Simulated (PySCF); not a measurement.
# One shape, several levels: C2H5AlN2 (SMILES NC#[C][AlH][NH2])

Aim: a comparison of 3 runs (BP86/pc-0, BP86/pc-1, BP86/aug-pc-1) of C2H5AlN2. The job is set up through a Python script.

Program for the calculation: PySCF 2.14.0.

### Step 1. The molecule

C2H5AlN2 has 10 atoms, charge 0, and is taken as a singlet. As SMILES, `NC#[C][AlH][NH2]`. The coordinates come from a PBE0-D4/def2-TZVP relaxation.

Bond lengths: N1–C2 1.333 Å, C2–C3 1.219 Å, C3–Al4 1.883 Å, Al4–N5 1.767 Å, N1–H6 1.008 Å, N1–H7 1.008 Å, Al4–H8 1.580 Å, N5–H9 1.007 Å, N5–H10 1.007 Å. Some angles: N1–C2–C3 177.6°, C2–C3–Al4 178.1°, C3–Al4–N5 119.1°, C2–N1–H6 116.8°, C2–N1–H7 116.9°, C3–Al4–H8 122.6°, N5–Al4–H8 118.3°, Al4–N5–H9 124.5°, Al4–N5–H10 125.0°, H6–N1–H7 113.9°.

### Step 2. The charge distribution at BP86/pc-0 (run 1)

input.py

```python
# NC#[C][AlH][NH2]
import numpy
from pyscf import gto, scf, dft, lo

mol = gto.Mole()
mol.atom = '''
N      1.964400    -0.935300    -2.003300
C      1.077600    -0.681100    -1.041400
C      0.304300    -0.434700    -0.131900
Al    -0.880700    -0.110300     1.294600
N     -1.574600     1.503300     1.485700
H      2.113600    -1.903700    -2.239500
H      1.964400    -0.316100    -2.798400
H     -1.289400    -1.229000     2.333100
H     -2.214400     1.766200     2.217000
H     -1.382000     2.289500     0.887000
'''
mol.verbose = 3
mol.max_memory = 1860
mol.charge = 0
mol.basis = 'pc-0'
mol.build()

calc0 = dft.RKS(mol, xc='bp86')
calc0.grids.level = 4
calc0.conv_tol = 1e-10
calc0.kernel()
if not calc0.converged:
    calc0 = calc0.newton().run(calc0.mo_coeff, calc0.mo_occ)

energy = calc0.e_tot
print('Final energy', energy)
calc0.analyze()
quad = calc0.quad_moment()
occ = calc0.mo_coeff[:, calc0.mo_occ > 0]
iaos = lo.vec_lowdin(lo.iao.iao(mol, occ), calc0.get_ovlp())
c = iaos.T @ calc0.get_ovlp() @ occ
pop_iao, q_iao = scf.hf.mulliken_pop(lo.iao.reference_mol(mol), (c * calc0.mo_occ[calc0.mo_occ > 0]) @ c.T, numpy.eye(c.shape[0]), verbose=0)
print('IAO charges', numpy.round(q_iao, 4))
```

On the command line:

```console
$ OMP_NUM_THREADS=1 python input.py
```

Standard output:

```text
converged SCF energy = -430.54506399814
[... 6 lines left out ...]
MO #5   energy= -9.89317502872164  occ= 2
[... 10 lines left out ...]
MO #16  energy= -0.401988966379497 occ= 2
[... 10 lines left out ...]
MO #27  energy= 0.0876032469724762 occ= 0
[... 10 lines left out ...]
MO #38  energy= 0.670004371737115  occ= 0
[... 10 lines left out ...]
MO #49  energy= 1.05923991086039   occ= 0
[... 21 lines left out ...]
Dipole moment(X, Y, Z, Debye):  0.45103,  0.79164, -2.84835
[... 2 lines left out ...]
IAO charges [-0.4461  0.0387 -0.448   0.7112 -0.7668  0.2866  0.2859 -0.1785  0.2592
  0.2577]
```

Run time: 10 s. Hardware: 1 thread of Arm Neoverse V2, shared host; peak memory 0.33 GiB.

Atomic charges (e):

```
atom  Mulliken     IAO
  N1    -0.656  -0.446
  C2    +0.192  +0.039
  C3    -0.386  -0.448
 Al4    +0.744  +0.711
  N5    -0.853  -0.767
  H6    +0.295  +0.287
  H7    +0.294  +0.286
  H8    -0.208  -0.178
  H9    +0.289  +0.259
 H10    +0.289  +0.258
```

### Step 3. Energy and one-electron properties at BP86/pc-1 (run 2)

job.py

```python
# NC#[C][AlH][NH2]
import numpy
from pyscf import gto, scf, dft, lo

mol = gto.M(
    atom='''
N    1.964400  -0.935300  -2.003300
C    1.077600  -0.681100  -1.041400
C    0.304300  -0.434700  -0.131900
Al  -0.880700  -0.110300   1.294600
N   -1.574600   1.503300   1.485700
H    2.113600  -1.903700  -2.239500
H    1.964400  -0.316100  -2.798400
H   -1.289400  -1.229000   2.333100
H   -2.214400   1.766200   2.217000
H   -1.382000   2.289500   0.887000
''',
    spin=0,
    basis='pc-1',
    max_memory=1860,
    verbose=4,
)

ks = dft.RKS(mol)
ks.xc = 'bp86'
ks.conv_tol = 1e-10
ks.grids.level = 4
ks.kernel()
if not ks.converged:
    ks = ks.newton().run(ks.mo_coeff, ks.mo_occ)

e_tot = ks.e_tot
print(f'total energy: {e_tot:.8f} hartree')
dip = ks.dip_moment()
pop, q = ks.mulliken_pop()
quad = ks.quad_moment()
occ = ks.mo_coeff[:, ks.mo_occ > 0]
iaos = lo.vec_lowdin(lo.iao.iao(mol, occ), ks.get_ovlp())
c = iaos.T @ ks.get_ovlp() @ occ
pop_iao, q_iao = scf.hf.mulliken_pop(lo.iao.reference_mol(mol), (c * ks.mo_occ[ks.mo_occ > 0]) @ c.T, numpy.eye(c.shape[0]), verbose=0)
print('IAO charges', numpy.round(q_iao, 4))
```

On the command line:

```console
$ OMP_NUM_THREADS=1 python job.py
```

Standard output:

```text
PySCF version 2.14.0

[... 83 lines left out ...]
converged SCF energy = -431.129944981713
total energy: -431.12994498 hartree
Dipole moment(X, Y, Z, Debye):  0.72493,  0.44584, -2.67451
[... 113 lines left out ...]
IAO charges [-0.4645  0.0687 -0.4772  0.8116 -0.8204  0.2868  0.2864 -0.2043  0.2573
  0.2557]
```

Run time: 18 s. Hardware: 1 thread of Arm Neoverse V2, shared host; peak memory 0.5 GiB.

Atomic charges (e):

```
atom  Mulliken     IAO
  N1    -0.412  -0.465
  C2    +0.109  +0.069
  C3    -0.283  -0.477
 Al4    +0.690  +0.812
  N5    -0.621  -0.820
  H6    +0.191  +0.287
  H7    +0.190  +0.286
  H8    -0.217  -0.204
  H9    +0.176  +0.257
 H10    +0.177  +0.256
```

### Step 4. Energy and one-electron properties at BP86/aug-pc-1 (run 3)

job.py

```python
# NC#[C][AlH][NH2]
import numpy
from pyscf import gto, scf, dft, lo

mol = gto.Mole()
mol.atom = '''
N      3.712178    -1.767461    -3.785688
C      2.036369    -1.287092    -1.967961
C      0.575044    -0.821464    -0.249255
Al    -1.664282    -0.208437     2.446439
N     -2.975563     2.840825     2.807566
H      3.994125    -3.597472    -4.232042
H      3.712178    -0.597342    -5.288210
H     -2.436613    -2.322473     4.408920
H     -4.184610     3.337634     4.189523
H     -2.611602     4.326528     1.676187
'''
mol.basis = 'aug-pc-1'
mol.spin = 0
mol.verbose = 4
mol.charge = 0
mol.max_memory = 1860
mol.unit = 'bohr'
mol.build()

mf = dft.RKS(mol)
mf.xc = 'bp86'
mf.conv_tol = 1e-10
mf.grids.level = 4
mf.kernel()
if not mf.converged:
    mf = mf.newton().run(mf.mo_coeff, mf.mo_occ)

e_final = mf.e_tot
print(f'total energy: {e_final:.8f} hartree')
mf.analyze()
quad = mf.quad_moment()
occ = mf.mo_coeff[:, mf.mo_occ > 0]
iaos = lo.vec_lowdin(lo.iao.iao(mol, occ), mf.get_ovlp())
c = iaos.T @ mf.get_ovlp() @ occ
pop_iao, q_iao = scf.hf.mulliken_pop(lo.iao.reference_mol(mol), (c * mf.mo_occ[mf.mo_occ > 0]) @ c.T, numpy.eye(c.shape[0]), verbose=0)
print('IAO charges', numpy.round(q_iao, 4))
```

On the command line:

```console
$ OMP_NUM_THREADS=1 python job.py
```

Standard output:

```text
PySCF version 2.14.0

[... 108 lines left out ...]
MO #15  energy= -0.427318831299226 occ= 2
[... 29 lines left out ...]
MO #45  energy= 0.109592824905993  occ= 0
[... 29 lines left out ...]
MO #75  energy= 0.296434255808508  occ= 0
[... 29 lines left out ...]
MO #105 energy= 0.758343023847577  occ= 0
[... 29 lines left out ...]
MO #135 energy= 1.86184324002165   occ= 0
[... 206 lines left out ...]
Dipole moment(X, Y, Z, Debye):  0.84049,  0.25352, -2.55005
[... 2 lines left out ...]
IAO charges [-0.4822  0.0702 -0.4799  0.8295 -0.8545  0.2946  0.2944 -0.2044  0.2673
  0.2649]
```

It took 37 s on 1 thread of Arm Neoverse V2, shared host; peak memory 1.3 GiB.

Atomic charges (e):

```
atom  Mulliken     IAO
  N1    -1.192  -0.482
  C2    +1.275  +0.070
  C3    -0.899  -0.480
 Al4    +1.214  +0.830
  N5    -1.119  -0.855
  H6    +0.256  +0.295
  H7    +0.268  +0.294
  H8    -0.315  -0.204
  H9    +0.234  +0.267
 H10    +0.278  +0.265
```

### Step 5. All runs side by side

```
run          level  energy (Eh)  dipole moment (D)  HOMO energy (eV)  LUMO energy (eV)  wall time
  1      BP86/pc-0  -430.545064               2.99             -5.13             -0.84       10 s
  2      BP86/pc-1  -431.129945               2.81             -5.28             -0.96       18 s
  3  BP86/aug-pc-1  -431.143604               2.70             -5.43             -1.16       37 s
```

### Step 6. Summary of results

| quantity | value |
| --- | --- |
| run 3: total energy | -431.14360 Eh |
| run 3: dipole moment | 2.70 D |
| run 3: HOMO energy | -5.43 eV |
| run 3: LUMO energy | -1.16 eV |
| run 3: HOMO–LUMO gap | 4.27 eV |

What this shows: The dipole moment (its size) runs from 2.70 D (BP86/aug-pc-1) to 2.99 D (BP86/pc-0). The HOMO–LUMO gap runs from 4.27 eV (BP86/aug-pc-1) to 4.33 eV (BP86/pc-1). All runs together took 66 s, the longest 37 s.
